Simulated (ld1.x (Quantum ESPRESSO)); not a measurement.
# Pseudopotential generation for europium: TM, PBE

Task: generate the file, and judge it by its errors in other configurations, its logarithmic derivatives, its ghosts and its cutoff.

Program: ld1.x (Quantum ESPRESSO) 7.5. Reference atom: PBE, scalar-relativistic, spherical and spin-unpolarised. All values are calculated.

**1. Starting point**

Typed settings, in words:

```
element                 : europium (Eu, Z = 63)
type                    : norm-conserving Troullier–Martins (Kleinman–Bylander form)
frozen core             : [Xe]
valence charge          : 9
reference configuration : 4f6 5d1 6s2 6p0
partial waves           : 6p (bound, empty): rc 4.20 bohr; 5d (bound): rc 3.05 bohr; 4f (bound): rc 0.95 bohr; 6s (bound): rc 3.55 bohr
local potential         : the s channel
core correction         : not asked for
```

An earlier all-electron run gives the scale for the radii.

All-electron outer shells of the reference configuration (PBE, scalar-relativistic, ld1.x):

```json
{"shell": "5s", "level (eV)": "-48.22", "outermost node (bohr)": "0.67", "outermost maximum (bohr)": "1.21"}
{"shell": "5p", "level (eV)": "-26.63", "outermost node (bohr)": "0.72", "outermost maximum (bohr)": "1.38"}
{"shell": "4f", "level (eV)": "-8.36", "outermost node (bohr)": "–", "outermost maximum (bohr)": "0.59"}
{"shell": "6s", "level (eV)": "-4.06", "outermost node (bohr)": "1.63", "outermost maximum (bohr)": "3.43"}
{"shell": "5d", "level (eV)": "-2.64", "outermost node (bohr)": "0.81", "outermost maximum (bohr)": "1.98"}
{"shell": "6p", "level (eV)": "-1.33", "outermost node (bohr)": "1.96", "outermost maximum (bohr)": "4.63"}
```

**2. Generation**

Eu.in

```
 &input
   title='Eu', zed=63., rel=1, dft='PBE', iswitch=3,
   config='[Xe] 4f6 5d1 6s2 6p0',
   nld=4, rlderiv=4.55, eminld=-3.0, emaxld=5.0, deld=0.02
 /
 &inputp
   pseudotype=2, tm=.true., lloc=0,
   nlcc=.false.,
   file_pseudopw='Eu.UPF', file_wfcaegen='ae.wfc', file_wfcncgen='nc.wfc', file_beta='beta', file_chi='chi'
 /
4
6P  2  1   0.00   0.00  4.20  4.20  0.0
5D  3  2   1.00   0.00  3.05  3.05  0.0
4F  4  3   6.00   0.00  0.95  0.95  0.0
6S  1  0   2.00   0.00  3.55  3.55  0.0
 &test
   configts(1)='4f6 5d1 6s2 6p0'
 /
```

Run with:

```
$ ld1.x < Eu.in > Eu.out
```

What the program wrote to Eu.out (without the banner and most projector matrices):

```text
     Program LD1 v.7.5
     --------------------------- All-electron run ----------------------------

     Eu
     scalar relativistic calculation

     atomic number is 63.00
     dft =PBE   lsd =0 sic =0 latt =0  beta=0.20 tr2=1.0E-14
     Exchange-correlation= PBE
                           (   1   4   3   4   0   0   0)
     mesh =1261 r(mesh) = 100.16965 a.u. xmin = -7.00 dx = 0.01250
     1 Ry =  13.60569312 eV, c = 137.03599908

     n l     nl                  e(Ry)          e(Ha)          e(eV)
     1 0     1S 1( 2.00)     -3555.6949     -1777.8475    -48377.6942
     2 0     2S 1( 2.00)      -584.3080      -292.1540     -7949.9155
     2 1     2P 1( 6.00)      -520.6097      -260.3048     -7083.2554
     3 0     3S 1( 2.00)      -129.0277       -64.5139     -1755.5119
     3 1     3P 1( 6.00)      -109.2084       -54.6042     -1485.8555
     4 0     4S 1( 2.00)       -26.0313       -13.0157      -354.1740
     4 1     4P 1( 6.00)       -19.5021        -9.7511      -265.3400
     3 2     3D 1(10.00)       -82.7226       -41.3613     -1125.4979
     5 0     5S 1( 2.00)        -3.5443        -1.7722       -48.2231
     5 1     5P 1( 6.00)        -1.9576        -0.9788       -26.6345
     4 2     4D 1(10.00)       -10.4058        -5.2029      -141.5784
     4 3     4F 1( 6.00)        -0.6147        -0.3073        -8.3633
     5 2     5D 1( 1.00)        -0.1940        -0.0970        -2.6390
     6 0     6S 1( 2.00)        -0.2984        -0.1492        -4.0594
     6 1     6P 1( 0.00)        -0.0981        -0.0490        -1.3343

     final scf error:  2.4E-15 reached in  33 iterations

     Etot =  -21687.884905 Ry,  -10843.942453 Ha, -295078.706505 eV

     Ekin =   23237.159284 Ry,   11618.579642 Ha,  316157.658275 eV
     Encl =  -52837.307666 Ry,  -26418.653833 Ha, -718888.193542 eV
     Eh   =    8395.562571 Ry,    4197.781286 Ha,  114227.447937 eV
     Exc  =    -483.299095 Ry,    -241.649548 Ha,   -6575.619174 eV

     normalization and overlap integrals

     s(1S/1S) =  1.000000  <r> =   0.0223  <r2> =    0.0007  r(max) =   0.0142
     s(2S/2S) =  1.000000  <r> =   0.0951  <r2> =    0.0107  r(max) =   0.0806
     s(2P/2P) =  1.000000  <r> =   0.0839  <r2> =    0.0086  r(max) =   0.0652
     s(3S/3S) =  1.000000  <r> =   0.2496  <r2> =    0.0712  r(max) =   0.2275
     s(3P/3P) =  1.000000  <r> =   0.2480  <r2> =    0.0713  r(max) =   0.2247
     s(4S/4S) =  1.000000  <r> =   0.5653  <r2> =    0.3605  r(max) =   0.5256
     s(4P/4P) =  1.000000  <r> =   0.5982  <r2> =    0.4069  r(max) =   0.5526
     s(3D/3D) =  1.000000  <r> =   0.2260  <r2> =    0.0600  r(max) =   0.1839
     s(5S/5S) =  1.000000  <r> =   1.3592  <r2> =    2.0776  r(max) =   1.2145
     s(5P/5P) =  1.000000  <r> =   1.5890  <r2> =    2.8687  r(max) =   1.3763
     s(4D/4D) =  1.000000  <r> =   0.6513  <r2> =    0.4919  r(max) =   0.5737
     s(4F/4F) =  1.000000  <r> =   0.8939  <r2> =    1.0538  r(max) =   0.5882
     s(5D/5D) =  1.000000  <r> =   2.8517  <r2> =   10.0548  r(max) =   1.9776
     s(6S/6S) =  1.000000  <r> =   4.0441  <r2> =   18.5864  r(max) =   3.4276
     s(6P/6P) =  1.000000  <r> =   5.6815  <r2> =   37.2585  r(max) =   4.6268

     ------------------------ End of All-electron run ------------------------

     --------------------- Generating NC pseudopotential ---------------------

      Generating local pot.: lloc=0, matching radius rcloc =   3.5500

      Wfc   6P  rcut= 4.187  Using Troullier-Martins method

      Wfc   5D  rcut= 3.025  Using Troullier-Martins method

      Wfc   4F  rcut= 0.958  Using Troullier-Martins method

     ------------------- End of pseudopotential generation -------------------

     [... the all-electron block is printed once more ...]


     Computing logarithmic derivative in   4.54094

       Warning: n=4, l=3 expected 0 nodes, found 1
       Setting wfc to zero for this iteration
       (This warning will only be printed once per wavefunction)

     Computing logarithmic derivative in   4.54094
     Computing the partial wave expansion
       no projector for channel:   0
     R is outside the sphere for l=    1 j= 0.00
     R is outside the sphere for l=    2 j= 0.00
     R is outside the sphere for l=    3 j= 0.00

     ---------------------- Testing the pseudopotential ----------------------

     Eu
     scalar relativistic calculation

     atomic number is 63.00   valence charge is  9.00
     dft =PBE   lsd =0 sic =0 latt =0  beta=0.20 tr2=1.0E-14
     mesh =1261 r(mesh) = 100.16965 xmin = -7.00 dx = 0.01250

     n l     nl             e AE (Ry)        e PS (Ry)    De AE-PS (Ry)
     4 3     4F   1( 6.00)       -0.61469       -0.61456       -0.00013
     3 2     5D   1( 1.00)       -0.19396       -0.19396        0.00000
     1 0     6S   1( 2.00)       -0.29836       -0.29836        0.00000
     2 1     6P   1( 0.00)       -0.09807       -0.09807       -0.00000

     eps = 6.8E-15  iter = 37

     Etot =  -21687.884905 Ry,  -10843.942453 Ha, -295078.706505 eV
     Etotps =   -52.730461 Ry,     -26.365231 Ha,    -717.434476 eV

     Ekin =     198.805584 Ry,      99.402792 Ha,    2704.887774 eV
     Encl =     -82.121495 Ry,     -41.060748 Ha,   -1117.319864 eV
     Ehrt =      51.194448 Ry,      25.597224 Ha,     696.535945 eV
     Ecxc =     -10.126721 Ry,      -5.063361 Ha,    -137.781060 eV
     Epseu=    -210.482277 Ry,    -105.241139 Ha,   -2863.757270 eV

     ---------------------- End of pseudopotential test ----------------------
```

Run time: 6.4 s. Hardware: 1 thread of Neoverse-N1, shared host. This counts the later configuration tests of the new file too.

All-electron and pseudo partial waves u(r) = r·R(r), from the program's wave files:

```tsv
r (bohr)	6p AE	6p PS	5d AE	5d PS
0.210	-0.0652	0.0014	0.1048	0.0043
0.420	0.1038	0.0056	-0.2390	0.0325
0.630	0.0476	0.0126	-0.1953	0.0988
0.840	-0.0875	0.0227	0.0368	0.2016
1.050	-0.1719	0.0361	0.2645	0.3247
1.260	-0.1893	0.0529	0.4329	0.4441
1.470	-0.1575	0.0734	0.5397	0.5388
1.680	-0.0973	0.0979	0.5974	0.5983
1.890	-0.0245	0.1263	0.6200	0.6235
2.100	0.0509	0.1586	0.6193	0.6228
2.310	0.1231	0.1942	0.6040	0.6060
2.520	0.1891	0.2322	0.5803	0.5809
2.730	0.2477	0.2713	0.5520	0.5520
2.940	0.2986	0.3100	0.5216	0.5216
3.150	0.3418	0.3465	0.4906	0.4906
3.360	0.3777	0.3792	0.4599	0.4599
3.570	0.4066	0.4069	0.4298	0.4298
3.780	0.4289	0.4290	0.4005	0.4005
3.990	0.4453	0.4453	0.3722	0.3722
4.200	0.4561	0.4561	0.3451	0.3451
4.410	0.4622	0.4622	0.3191	0.3191
4.620	0.4639	0.4639	0.2945	0.2945
4.830	0.4621	0.4621	0.2713	0.2713
5.040	0.4572	0.4572	0.2495	0.2495
5.250	0.4498	0.4498	0.2291	0.2291
5.460	0.4404	0.4404	0.2102	0.2102
```

[end of part 1 of 2]
